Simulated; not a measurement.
# Sr2PrF3: one candidate of a structure search

The task: take a trial cell of Sr2PrF3 to zero force and stress.

Method: DFT PBE, scalar-relativistic, plane waves, PAW; 4f electrons in the core of a trivalent norm-conserving potential.

## (1) The starting structure

Symmetry: P6/mmm, No. 191, hexagonal system. The conventional cell has a = 6.214 Å, b = 6.214 Å, c = 3.556 Å, α = 90.00°, β = 90.00°, γ = 120.00°. Sr (site symmetry -6m2) is surrounded by 6 F at 2.53 Å. Pr (site symmetry 6/mmm) is surrounded by 2 Pr at 3.56 Å and 12 F at 3.58 Å and 6 Sr at 3.59 Å. F (site symmetry mmm) is surrounded by 4 Sr at 2.53 Å and 4 Pr at 3.58 Å.

Coordinates:

```
CELL_PARAMETERS angstrom
6.21429 0.00000 0.00000
-3.10715 5.38174 0.00000
0.00000 0.00000 3.55609
ATOMIC_POSITIONS crystal
Sr 0.33333 0.66667 0.00000
Sr 0.66667 0.33333 0.00000
Pr 0.00000 0.00000 0.00000
F 0.50000 0.00000 0.50000
F 0.50000 0.50000 0.50000
F 0.00000 0.50000 0.50000
```

The cell is invented: species swapped into a database cell of SmB2Rh3 (P6/mmm, No. 191), with Pr on the Sm sites, Sr on the B sites and F on the Rh sites. Lengths come from tabulated atomic sizes and are only a guess.

## (2) Probe: one point on a coarse mesh

input.yaml reads:

```yaml
crystal:
  lattice:
    - [6.21429377, 0.0, 0.0]
    - [-3.10714689, 5.38173627, 0.0]
    - [0.0, 0.0, 3.5560893]
  atoms:
    - { symbol: Sr, position: [0.33333333, 0.66666667, 0.0] }
    - { symbol: Sr, position: [0.66666667, 0.33333333, 0.0] }
    - { symbol: Pr, position: [0.0, 0.0, 0.0] }
    - { symbol: F, position: [0.5, 0.0, 0.5] }
    - { symbol: F, position: [0.5, 0.5, 0.5] }
    - { symbol: F, position: [0.0, 0.5, 0.5] }
basis:
  ecutwfc: 660
kpoints:
  mp_grid: { grid: [3, 3, 6] }
hamiltonian:
  xc: pbe
  pseudopotentials:
    kind: paw
    paw: { Pr: "pseudopotentials/pbe/nc/lanthanide_3plus/Pr.nc.paw" }
scf:
  occupations: { method: gaussian, width: 0.1 }
  lower_state_search: "off"
output:
  forces: true
  stress: true
  eigenvalues: true
```

Command:

```bash
> dft run input.yaml --threads 1 --pin off --max-ram 2560MiB --backend cpu --events-out ev --progress --plain --runs-dir out
```

The log of the run, cut to the lines that bear on the results:

```text
Warning: RAYON_NUM_THREADS=1 ignored (pool sized by the plan → 1); use --threads N
Pr: read from a norm-conserving record beside PAW files; such a site has no one-centre terms, and under a hybrid no exact exchange with its core (scaled_semilocal), whatever hamiltonian.pseudopotentials.frozen_core_exchange says
[...]
Pseudopotentials: kind: paw
Pseudopotential: Sr, paw, valence charge 10, recommended cutoff 420 eV (normal), Sr.paw
Pseudopotential: Pr, nc, valence charge 11, recommended cutoff 653.07327 eV (normal), <dir>
Pseudopotential: F, paw, valence charge 7, recommended cutoff 420 eV (normal), F.paw
Functional definition: PBE
[...]
Crystal: 6 atoms, lattice volume = 118.929 Å³
[...]
SCF converged after 12 iterations
Free energy (F): -10520.664978 eV
[...]
E sigma→0 (E₀):  -10520.645736 eV
Entropy (-TS):   -0.038484 eV (-6.414 meV/atom)
Fermi energy:    10.462882 eV
[...]
--- Forces (eV/Å), atoms counted from 1 ---
  atom   1  Sr     0.00000000    -0.00000000     0.00000000
  atom   2  Sr    -0.00000000     0.00000000     0.00000000
  atom   3  Pr     0.00000000     0.00000000     0.00000000
  atom   4  F      0.00000000     0.00000000     0.00000000
  atom   5  F      0.00000000    -0.00000000     0.00000000
  atom   6  F      0.00000000     0.00000000     0.00000000
[...]
--- Stress (GPa, compression-positive) ---
        8.695103       0.000000       0.000000
       -0.000000       8.695103       0.000000
        0.000000       0.000000       4.266222
  P = ⅓ Tr σ = 7.2188 GPa (72.188 kbar)
--- Band table (eV; the first three rows and the last of 12) ---
[...]
```

Wall time 6.9 s (1 thread of Arm Neoverse V1, shared host); peak memory 0.4 GiB.

Read-out: pressure 7.2 GPa, largest force 0.00 eV/Å, gap on this mesh none (metal). A guess like this is first relaxed loosely on the coarse mesh.

## (3) Coarse relaxation

input.yaml, as its differences from that of step 2:

```diff
@@ -28 +28,6 @@
   eigenvalues: true
+relax:
+  adjacent_minimum: "off"
+  f_tol: 0.04
+  max_steps: 70
+  cell: { stress_tol: 0.4 }
```

Command:

```bash
> dft run input.yaml --threads 1 --pin off --max-ram 2560MiB --backend cpu --events-out ev --progress --plain --runs-dir out
```

The log of the run:

```text
Warning: RAYON_NUM_THREADS=1 ignored (pool sized by the plan → 1); use --threads N
Pr: read from a norm-conserving record beside PAW files; such a site has no one-centre terms, and under a hybrid no exact exchange with its core (scaled_semilocal), whatever hamiltonian.pseudopotentials.frozen_core_exchange says
Engine: dft, aarch64-unknown-linux-gnu
[... 5 set-up lines as earlier in the session ...]
  parameter kappa = 0.804
  parameter beta = 0.06672455060314922
  exchange = pbe_x(kappa = kappa, mu = beta*pi^2/3)
  correlation = pbe_c(beta = beta)
Crystal: 6 atoms, lattice volume = 118.929 Å³
Basis set: ecut = 660 eV, 4557 PW (Γ), exchange–correlation on 108×108×60 points (8 copies of the dense FFT grid, shifted against one another)
Bands: 32, of which v1, the nominal top of the filled ones, is band 26 counted from 1 (25 counted from 0)
Symmetry: 24 space group operations
Space group: P6/mmm (ITA 191), of the structure as read, at distance tolerance 4.9e-5 Å
k-points: 12 of 54
Non-local potential: Sr, projectors of the file, l = 0: 3, l = 1: 2, l = 2: 2
Non-local potential: Pr, projectors of the file, l = 0: 2, l = 1: 2, l = 2: 2, l = 3: 1
Non-local potential: F, projectors of the file, l = 0: 2, l = 1: 2, l = 2: 1
PAW form: soft (Blöchl's): semilocal exchange-correlation on the pseudo side does not see the compensation charge
PAW one-centre angular grid: Sr, 110 points (default); XC on 64 Gauss nodes
PAW one-centre angular grid: F, 110 points (default); XC on 64 Gauss nodes
Initial density: superposition of atomic densities (chi_scale 0.1, normalization cell, long waves kept (reshape's long-wave potential 0.10 eV rms))
Initial wavefunctions: pseudopotential atomic-orbital guess
Functional: x = pbe(κ = 0.804, μ = 0.2195149727645171), c = pbe(β = 0.06672455060314922)
SCF iter   1: F=—  HF=-10546.541693 eV  |F-HF|=—  |Δ(HF+E_count)|=         —  Δρ=4.02e-1  dr2=2.58e2  ethr=3.10e-3  ⟨swp⟩=8.8  Hψ=2114  notcnv=0
preconditioner: auto → Kerker (q_TF=auto, 2.377 Å⁻¹)  [metal: Δε(μ)=0.082 eV  Ē_g=12.519 eV  σ=0.100 eV  W_gap=0.43  n_scr=32 (ndim 8)  ℏωp=23.1 eV  f_vac=0.000  D(μ)=5.34/eV (n_scr^D=44)]
SCF iter   2: F=—  HF=-10525.640826 eV  |F-HF|=—  |Δ(HF+E_count)|=    2.09e1  Δρ=1.25e-1  dr2=2.27e1  ethr=3.10e-3  ⟨swp⟩=4.4  Hψ=1096  notcnv=0  defer=14
SCF iter   3: F=—  HF=-10522.094345 eV  |F-HF|=—  |Δ(HF+E_count)|=    3.55e0  Δρ=4.70e-2  dr2=5.19e0  ethr=3.10e-3  ⟨swp⟩=4.1  Hψ=895  notcnv=0  defer=7
SCF iter   4: F=—  HF=-10521.015097 eV  |F-HF|=—  |Δ(HF+E_count)|=    1.08e0  Δρ=2.18e-2  dr2=1.25e0  ethr=3.10e-3  ⟨swp⟩=3.3  Hψ=697  notcnv=0  defer=6
SCF iter   5: F=—  HF=-10520.748089 eV  |F-HF|=—  |Δ(HF+E_count)|=   2.67e-1  Δρ=1.07e-2  dr2=3.27e-1  ethr=2.40e-3  ⟨swp⟩=2.3  Hψ=516  notcnv=0  defer=7
SCF iter   6: F=—  HF=-10520.674407 eV  |F-HF|=—  |Δ(HF+E_count)|=   7.37e-2  Δρ=4.37e-3  dr2=4.93e-2  ethr=6.29e-4  ⟨swp⟩=3.0  Hψ=517  notcnv=0  defer=5
SCF iter   7: F=—  HF=-10520.665125 eV  |F-HF|=—  |Δ(HF+E_count)|=   9.28e-3  Δρ=1.04e-3  dr2=2.28e-3  ethr=9.49e-5  ⟨swp⟩=2.7  Hψ=624  notcnv=0  defer=4
SCF iter   8: F=—  HF=-10520.664938 eV  |F-HF|=—  |Δ(HF+E_count)|=   1.87e-4  Δρ=4.94e-4  dr2=5.88e-4  ethr=4.39e-6  ⟨swp⟩=2.7  Hψ=652  notcnv=0  defer=4
SCF iter   9: F=—  HF=-10520.664960 eV  |F-HF|=—  |Δ(HF+E_count)|=   2.18e-5  Δρ=3.65e-4  dr2=2.59e-4  ethr=1.13e-6  ⟨swp⟩=1.8  Hψ=534  notcnv=0  defer=4
SCF iter  10: F=—  HF=-10520.664882 eV  |F-HF|=—  |Δ(HF+E_count)|=   7.82e-5  Δρ=5.42e-5  dr2=3.51e-6  ethr=4.98e-7  ⟨swp⟩=2.2  Hψ=539  notcnv=0  defer=4
SCF iter  11: F=—  HF=-10520.664978 eV  |F-HF|=—  |Δ(HF+E_count)|=   9.62e-5  Δρ=1.27e-5  dr2=2.02e-7  ethr=6.75e-9  ⟨swp⟩=2.1  Hψ=662  notcnv=0  defer=4
SCF iter  12: F=-10520.664978 eV  HF=-10520.664978 eV  |F-HF|=1.29e-8  |Δ(HF+E_count)|=   7.07e-8  Δρ=4.84e-6  dr2=3.18e-8  ethr=1.92e-10  ⟨swp⟩=10.4  Hψ=2364  notcnv=0
SCF 1 converged in 12 iterations: F = -10520.664978 eV  dr2 = 3.18e-8
relax step   1: F+E_penalty+E_count = -10520.66497802 eV  Δ(F+E_penalty+E_count) = +0.000e0 eV  max|allowed force component| = 1.095e-16 eV/Å  Δτ_max = 0.0000 Å  P = +7.219 GPa  Ω = 118.929 Å³  (12 SCF iters, dr2 threshold 1.00e-7 eV, accepted)
Crystal: 6 atoms, lattice volume = 132.514 Å³
Basis set: ecut = 660 eV, 5121 PW (Γ), exchange–correlation on 108×108×60 points (8 copies of the dense FFT grid, shifted against one another)
Initial density: handed on by an earlier stage of this run
Initial wavefunctions: those handed on with the density
iter 1 solved again at ethr=8.18e-4 eV; its pass at ethr=3.10e-3 eV (dr2=4.25e-1 eV) is discarded
SCF iter   1: F=—  HF=-10521.237262 eV  |F-HF|=—  |Δ(HF+E_count)|=         —  Δρ=1.54e-2  dr2=4.27e-1  ethr=8.18e-4  ⟨swp⟩=1.1  Hψ=2410  notcnv=0
preconditioner: auto → Kerker (q_TF=auto, 2.334 Å⁻¹)  [metal: Δε(μ)=0.083 eV  Ē_g=13.039 eV  σ=0.100 eV  W_gap=0.39  n_scr=32 (ndim 8)  ℏωp=20.4 eV  f_vac=0.000  D(μ)=8.80/eV (n_scr^D=98)]
SCF iter   2: F=—  HF=-10521.137695 eV  |F-HF|=—  |Δ(HF+E_count)|=   9.96e-2  Δρ=7.12e-3  dr2=8.40e-2  ethr=8.18e-4  ⟨swp⟩=2.1  Hψ=586  notcnv=0
SCF iter   3: F=—  HF=-10521.117660 eV  |F-HF|=—  |Δ(HF+E_count)|=   2.00e-2  Δρ=3.50e-3  dr2=4.20e-2  ethr=1.62e-4  ⟨swp⟩=1.0  Hψ=480  notcnv=0
SCF iter   4: F=—  HF=-10521.102378 eV  |F-HF|=—  |Δ(HF+E_count)|=   1.53e-2  Δρ=1.19e-3  dr2=2.10e-3  ethr=8.07e-5  ⟨swp⟩=2.1  Hψ=515  notcnv=0
SCF iter   5: F=—  HF=-10521.102797 eV  |F-HF|=—  |Δ(HF+E_count)|=   4.18e-4  Δρ=3.72e-4  dr2=4.22e-4  ethr=4.04e-6  ⟨swp⟩=2.7  Hψ=758  notcnv=0
SCF iter   6: F=—  HF=-10521.102886 eV  |F-HF|=—  |Δ(HF+E_count)|=   8.94e-5  Δρ=1.49e-4  dr2=4.39e-5  ethr=8.11e-7  ⟨swp⟩=2.1  Hψ=433  notcnv=0
SCF iter   7: F=—  HF=-10521.102891 eV  |F-HF|=—  |Δ(HF+E_count)|=   4.90e-6  Δρ=4.65e-5  dr2=3.32e-6  ethr=8.44e-8  ⟨swp⟩=2.2  Hψ=607  notcnv=0
SCF iter   8: F=-10521.102891 eV  HF=-10521.102891 eV  |F-HF|=1.69e-8  |Δ(HF+E_count)|=   4.10e-7  Δρ=1.31e-5  dr2=2.86e-7  ethr=1.15e-9  ⟨swp⟩=9.3  Hψ=2137  notcnv=0
SCF 2 converged in 8 iterations: F = -10521.102891 eV  dr2 = 2.86e-7
relax step   2: F+E_penalty+E_count = -10521.10289130 eV  Δ(F+E_penalty+E_count) = -4.379e-1 eV  max|allowed force component| = 1.542e-17 eV/Å  Δτ_max = 0.0000 Å  P = +1.808 GPa  Ω = 132.514 Å³  energy of the carried Pulay correction = -2.470e-4 eV  (8 SCF iters, dr2 threshold 6.00e-7 eV, accepted)
Crystal: 6 atoms, lattice volume = 138.138 Å³
Basis set: ecut = 660 eV, 5313 PW (Γ), exchange–correlation on 108×108×60 points (8 copies of the dense FFT grid, shifted against one another)
iter 1 solved again at ethr=4.90e-4 eV; its pass at ethr=3.10e-3 eV (dr2=2.55e-1 eV) is discarded
SCF iter   1: F=—  HF=-10521.235539 eV  |F-HF|=—  |Δ(HF+E_count)|=         —  Δρ=9.45e-3  dr2=2.57e-1  ethr=4.90e-4  ⟨swp⟩=1.0  Hψ=2336  notcnv=0
preconditioner: auto → Kerker (q_TF=auto, 2.318 Å⁻¹)  [metal: Δε(μ)=0.042 eV  Ē_g=12.716 eV  σ=0.100 eV  W_gap=0.23  n_scr=32 (ndim 8)  ℏωp=20.0 eV  f_vac=0.000  D(μ)=10.26/eV (n_scr^D=100)]
SCF iter   2: F=—  HF=-10521.197664 eV  |F-HF|=—  |Δ(HF+E_count)|=   3.79e-2  Δρ=4.32e-3  dr2=3.65e-2  ethr=4.90e-4  ⟨swp⟩=2.1  Hψ=536  notcnv=0
SCF iter   3: F=—  HF=-10521.192937 eV  |F-HF|=—  |Δ(HF+E_count)|=   4.73e-3  Δρ=2.29e-3  dr2=1.30e-2  ethr=7.02e-5  ⟨swp⟩=1.1  Hψ=417  notcnv=0
SCF iter   4: F=—  HF=-10521.191297 eV  |F-HF|=—  |Δ(HF+E_count)|=   1.64e-3  Δρ=1.84e-3  dr2=3.98e-3  ethr=2.50e-5  ⟨swp⟩=2.2  Hψ=546  notcnv=0
SCF iter   5: F=—  HF=-10521.190622 eV  |F-HF|=—  |Δ(HF+E_count)|=   6.75e-4  Δρ=4.51e-4  dr2=2.30e-4  ethr=7.66e-6  ⟨swp⟩=2.0  Hψ=600  notcnv=0
SCF iter   6: F=—  HF=-10521.190920 eV  |F-HF|=—  |Δ(HF+E_count)|=   2.97e-4  Δρ=9.10e-5  dr2=1.13e-5  ethr=4.42e-7  ⟨swp⟩=2.3  Hψ=680  notcnv=0
SCF iter   7: F=—  HF=-10521.190927 eV  |F-HF|=—  |Δ(HF+E_count)|=   7.52e-6  Δρ=2.36e-5  dr2=9.92e-7  ethr=2.17e-8  ⟨swp⟩=2.0  Hψ=529  notcnv=0
SCF iter   8: F=-10521.190928 eV  HF=-10521.190928 eV  |F-HF|=2.27e-8  |Δ(HF+E_count)|=   6.55e-7  Δρ=5.89e-6  dr2=5.80e-8  ethr=1.15e-9  ⟨swp⟩=8.8  Hψ=1962  notcnv=0
SCF 3 converged in 8 iterations: F = -10521.190928 eV  dr2 = 5.80e-8
relax step   3: F+E_penalty+E_count = -10521.19092800 eV  Δ(F+E_penalty+E_count) = -8.804e-2 eV  max|allowed force component| = 5.397e-17 eV/Å  Δτ_max = 0.0000 Å  P = +0.262 GPa  Ω = 138.138 Å³  energy of the carried Pulay correction = -3.302e-4 eV  (8 SCF iters, dr2 threshold 6.00e-7 eV, accepted)
Crystal: 6 atoms, lattice volume = 139.247 Å³
Basis set: ecut = 660 eV, 5385 PW (Γ), exchange–correlation on 108×108×60 points (8 copies of the dense FFT grid, shifted against one another)
iter 1 solved again at ethr=7.57e-5 eV; its pass at ethr=3.10e-3 eV (dr2=3.94e-2 eV) is discarded
SCF iter   1: F=—  HF=-10521.201197 eV  |F-HF|=—  |Δ(HF+E_count)|=         —  Δρ=3.18e-3  dr2=3.95e-2  ethr=7.57e-5  ⟨swp⟩=1.1  Hψ=1993  notcnv=0
preconditioner: auto → Kerker (q_TF=auto, 2.315 Å⁻¹)  [metal: Δε(μ)=0.024 eV  Ē_g=12.762 eV  σ=0.100 eV  W_gap=0.14  n_scr=32 (ndim 8)  ℏωp=19.9 eV  f_vac=0.000  D(μ)=10.42/eV (n_scr^D=112)]
SCF iter   2: F=—  HF=-10521.196724 eV  |F-HF|=—  |Δ(HF+E_count)|=   4.47e-3  Δρ=1.36e-3  dr2=4.22e-3  ethr=7.57e-5  ⟨swp⟩=1.0  Hψ=384  notcnv=0
SCF iter   3: F=—  HF=-10521.196334 eV  |F-HF|=—  |Δ(HF+E_count)|=   3.89e-4  Δρ=7.49e-4  dr2=1.31e-3  ethr=8.11e-6  ⟨swp⟩=1.2  Hψ=386  notcnv=0
SCF iter   4: F=—  HF=-10521.196269 eV  |F-HF|=—  |Δ(HF+E_count)|=   6.48e-5  Δρ=6.60e-4  dr2=3.99e-4  ethr=2.52e-6  ⟨swp⟩=2.0  Hψ=595  notcnv=0
SCF iter   5: F=—  HF=-10521.196372 eV  |F-HF|=—  |Δ(HF+E_count)|=   1.02e-4  Δρ=1.60e-4  dr2=3.22e-5  ethr=7.68e-7  ⟨swp⟩=2.0  Hψ=638  notcnv=0
SCF iter   6: F=—  HF=-10521.196382 eV  |F-HF|=—  |Δ(HF+E_count)|=   9.96e-6  Δρ=5.75e-5  dr2=4.39e-6  ethr=6.19e-8  ⟨swp⟩=2.0  Hψ=627  notcnv=0
SCF iter   7: F=—  HF=-10521.196382 eV  |F-HF|=—  |Δ(HF+E_count)|=   3.71e-7  Δρ=2.20e-5  dr2=6.48e-7  ethr=8.44e-9  ⟨swp⟩=2.5  Hψ=530  notcnv=0
SCF iter   8: F=-10521.196382 eV  HF=-10521.196382 eV  |F-HF|=1.20e-9  |Δ(HF+E_count)|=   1.55e-7  Δρ=4.20e-6  dr2=3.32e-8  ethr=1.15e-9  ⟨swp⟩=7.8  Hψ=1739  notcnv=0
SCF 4 converged in 8 iterations: F = -10521.196382 eV  dr2 = 3.32e-8
relax step   4: F+E_penalty+E_count = -10521.19638208 eV  Δ(F+E_penalty+E_count) = -5.454e-3 eV  max|allowed force component| = 8.866e-17 eV/Å  Δτ_max = 0.0000 Å  P = -0.030 GPa  Ω = 139.247 Å³  energy of the carried Pulay correction = -3.439e-4 eV  (8 SCF iters, dr2 threshold 6.00e-7 eV, accepted)
Basis set: ecut = 660 eV, 5385 PW (Γ), exchange–correlation on 120×120×60 points (8 copies of the dense FFT grid, shifted against one another)
Initial wavefunctions: pseudopotential atomic-orbital guess (no wavefunctions were taken with the density)
iter 1 solved again at ethr=5.18e-7 eV; its pass at ethr=3.10e-3 eV (dr2=2.69e-4 eV) is discarded
SCF iter   1: F=—  HF=-10521.198140 eV  |F-HF|=—  |Δ(HF+E_count)|=         —  Δρ=1.62e-4  dr2=2.37e-6  ethr=5.18e-7  ⟨swp⟩=3.6  Hψ=3233  notcnv=0
preconditioner: auto → Kerker (q_TF=auto, 2.315 Å⁻¹)  [metal: Δε(μ)=0.010 eV  Ē_g=12.769 eV  σ=0.100 eV  W_gap=0.06  n_scr=32 (ndim 8)  ℏωp=19.9 eV  f_vac=0.000  D(μ)=9.71/eV (n_scr^D=98)]
SCF iter   2: F=—  HF=-10521.198131 eV  |F-HF|=—  |Δ(HF+E_count)|=   9.23e-6  Δρ=8.40e-5  dr2=7.87e-7  ethr=4.55e-9  ⟨swp⟩=2.1  Hψ=702  notcnv=0
SCF iter   3: F=—  HF=-10521.198194 eV  |F-HF|=—  |Δ(HF+E_count)|=   6.31e-5  Δρ=1.72e-5  dr2=1.74e-7  ethr=1.51e-9  ⟨swp⟩=2.0  Hψ=702  notcnv=0
SCF iter   4: F=-10521.198195 eV  HF=-10521.198195 eV  |F-HF|=2.27e-8  |Δ(HF+E_count)|=   3.11e-7  Δρ=1.65e-6  dr2=2.29e-9  ethr=7.38e-12  ⟨swp⟩=6.8  Hψ=2303  notcnv=0
SCF 5 converged in 4 iterations: F = -10521.198195 eV  dr2 = 2.29e-9
relax step   5: F+E_penalty+E_count = -10521.19819462 eV  Δ(F+E_penalty+E_count) = -1.813e-3 eV  max|allowed force component| = 9.714e-17 eV/Å  Δτ_max = 0.0000 Å  P = -0.005 GPa  Ω = 139.247 Å³  stress off target by 1.43e-1 GPa  SCF on the basis re-selected at this cell (its energy is not comparable with the rows above)  (4 SCF iters)
basis re-selected at this cell: Δ(F+E_penalty+E_count) = -1.813e-3 eV, ΔP = +0.025 GPa vs the last step (what re-selecting the basis moved, of the pressure what is left beyond the Pulay correction that the steps carried, after the strain that the cell walked since its last selection, with what the two solves' SCF thresholds leave and, on support functions, any second-order correction that the steps lacked; it is no measure of the basis error at this ecutwfc). The dense FFT grid was sized anew with the basis: this SCF ran on 60×60×30 points, the steps before it on 54×54×30, so part of this shift can come from that change (see relax.cell in the input reference). This SCF's stress stands 1.43e-1 GPa from its target on what of the cell is left free (relax.cell.stress_tol is 4.00e-1 GPa) and its largest allowed force component is 9.71e-17 eV/Å (relax.f_tol is 4.00e-2 eV/Å): within both
SCF converged after 4 iterations
Free energy (F): -10521.198195 eV
Harris-Foulkes:  -10521.198195 eV  (|F-HF|=2.27e-8)
Internal energy: -10521.149635 eV  (E = F + TS)
E sigma→0 (E₀):  -10521.173915 eV
Entropy (-TS):   -0.048559 eV (-8.093 meV/atom)
Fermi energy:    8.817671 eV
--- Per-component energies (eV) ---
  E_band       = -373.450804
  E_kinetic    = 1342.037345
  E_local      = -3760.262718  (includes V_loc(G=0)·N_el)
  E_nonlocal   = 686.321181
  E_hartree    = 1220.813976
  E_xc         = -819.157981
  E_vxc        = -804.930005  (∫ρ·V_xc dr)
  E_paw        = -5989.847886  (= ΣΔE_a)
  E_vpaw       = -278.247287  (= ΣTr[D̂ρ^β])
  E_aug_tail   = 0.000874  (compensation charges beyond the density's cutoff)
  E_ewald      = -3201.054426
  E_smearing   = -0.048559  (= −TS)
  E_closure    = 0.000000  (closes the sum)
  Σ components = -10521.198195   (vs F -10521.198195, Δ=0.00e0)
--- Forces (eV/Å), atoms counted from 1 ---
  atom   1  Sr     0.00000000    -0.00000000     0.00000000
  atom   2  Sr    -0.00000000     0.00000000     0.00000000
  atom   3  Pr     0.00000000     0.00000000     0.00000000
  atom   4  F      0.00000000     0.00000000     0.00000000
  atom   5  F     -0.00000000     0.00000000     0.00000000
  atom   6  F     -0.00000000     0.00000000     0.00000000
  max |Σ_I F_I| component: 2.78e-17 eV/Å
--- Stress (GPa, compression-positive) ---
        0.064663       0.000000       0.000000
        0.000000       0.064663       0.000000
        0.000000       0.000000      -0.143374
  P = ⅓ Tr σ = -0.0047 GPa (-0.047 kbar)
--- Band table (eV; the first three rows and the last of 12) ---
  k-point 0: bands = ["-28.3965", "-27.8847", "-27.8506", "-16.2687", "-16.2687", "-16.1902", "-10.4608", "-10.4608", "-9.8020", "-9.8020", "-9.7225", "-9.7225", "-9.7138", "-9.6434", "-9.5818", "1.2055", "2.1577", "2.1577", "2.1686", "2.1686", "2.3717", "2.3717", "2.5087", "2.7138", "6.4055", "7.9927", "9.0204", "9.0204", "9.8467", "10.4980", "10.4980", "11.7022"]
  k-point 1: bands = ["-28.3751", "-27.8668", "-27.8353", "-16.2396", "-16.2396", "-16.2306", "-10.4317", "-10.4317", "-9.9547", "-9.7806", "-9.7738", "-9.7738", "-9.7727", "-9.7727", "-9.7180", "1.4669", "2.0728", "2.0728", "2.1143", "2.1143", "2.2133", "2.3704", "2.3704", "2.7380", "6.9939", "8.7823", "9.2050", "9.2050", "10.1492", "10.1492", "10.6549", "11.3155"]
  k-point 2: bands = ["-28.3319", "-27.8306", "-27.8045", "-16.3135", "-16.1802", "-16.1802", "-10.4152", "-10.3727", "-10.3727", "-10.1517", "-9.8747", "-9.8747", "-9.8427", "-9.7164", "-9.7164", "1.7191", "1.8178", "1.8178", "1.9468", "2.0413", "2.0413", "2.4384", "2.4384", "2.7872", "8.1286", "9.2479", "9.2479", "9.6717", "9.6717", "10.5482", "10.8468", "10.8468"]
  k-point 11: bands = ["-28.3094", "-27.8011", "-27.8011", "-16.2556", "-16.2556", "-16.1501", "-10.6325", "-10.3423", "-10.3423", "-10.1120", "-10.1120", "-9.9450", "-9.7949", "-9.7949", "-9.6959", "1.7783", "1.7783", "1.8624", "1.9687", "1.9687", "2.0112", "2.3155", "2.5995", "2.5995", "8.4587", "8.4587", "8.7784", "9.4490", "9.4490", "11.0384", "11.4727", "11.4727"]
--- Relaxed structure (4 steps of the walk, 4 accepted, 1 SCFs on fresh bases) ---
  F+E_penalty+E_count = -10521.19819462 eV   max|allowed force component| = 9.714e-17 eV/Å   (the final SCF, on the basis selected at the relaxed cell)
  cell:  # Å, volume = 139.2472 Å³
    - [6.79027706461304, 3.154315194209569e-9, 0.0]
    - [-3.395138535038237, 5.8805524351125635, 0.0]
    - [0.0, 0.0, 3.4872321593139803]
  atoms:
    - { symbol: Sr, position: [0.33333333333333326, 0.6666666666666664, 0.0] }
    - { symbol: Sr, position: [0.6666666666666665, 0.33333333333333326, 0.0] }
    - { symbol: Pr, position: [-1.3817519421607766e-35, 3.951415567266942e-35, 0.0] }
    - { symbol: F, position: [0.49999999999999994, -5.169878828456423e-26, 0.4999999999999999] }
    - { symbol: F, position: [0.5, 0.49999999999999983, 0.4999999999999999] }
    - { symbol: F, position: [0.0, 0.4999999999999999, 0.4999999999999999] }
```

Run time: 31 s. Hardware: 1 thread of Arm Neoverse V1, shared host; peak memory 0.44 GiB.

The steps of the relaxation:

```
step  E - E(step 1) (eV/cell)  largest force component (eV/Å)  pressure (GPa)  volume (Å³)
   1                   0.0000                          0.0000            7.22       118.93
   2                  -0.4379                          0.0000            1.81       132.51
   3                  -0.5259                          0.0000            0.26       138.14
   4                  -0.5314                          0.0000           -0.03       139.25
   5                  -0.5332                          0.0000            0.00       139.25
```

Step 1 is the start. Step 5 repeats the geometry before it on a plane-wave basis chosen anew for that cell, so its energy need not be comparable with the rows above.

|  | before | after | change |
| --- | --- | --- | --- |
| a (Å) | 6.214 | 6.790 | +9.3 % |
| b (Å) | 6.214 | 6.790 | +9.3 % |
| c (Å) | 3.556 | 3.487 | -1.9 % |
| volume (Å³/atom) | 19.82 | 23.21 | +17.1 % |
| shortest distance (Å) | 2.526 | 2.623 | +3.9 % |
| space group (0.01 Å) | P6/mmm | P6/mmm | same |

The run keeps the 24 symmetry operations of the start, so it could not have lowered the symmetry.

(Part 1 of 2 ends here.)
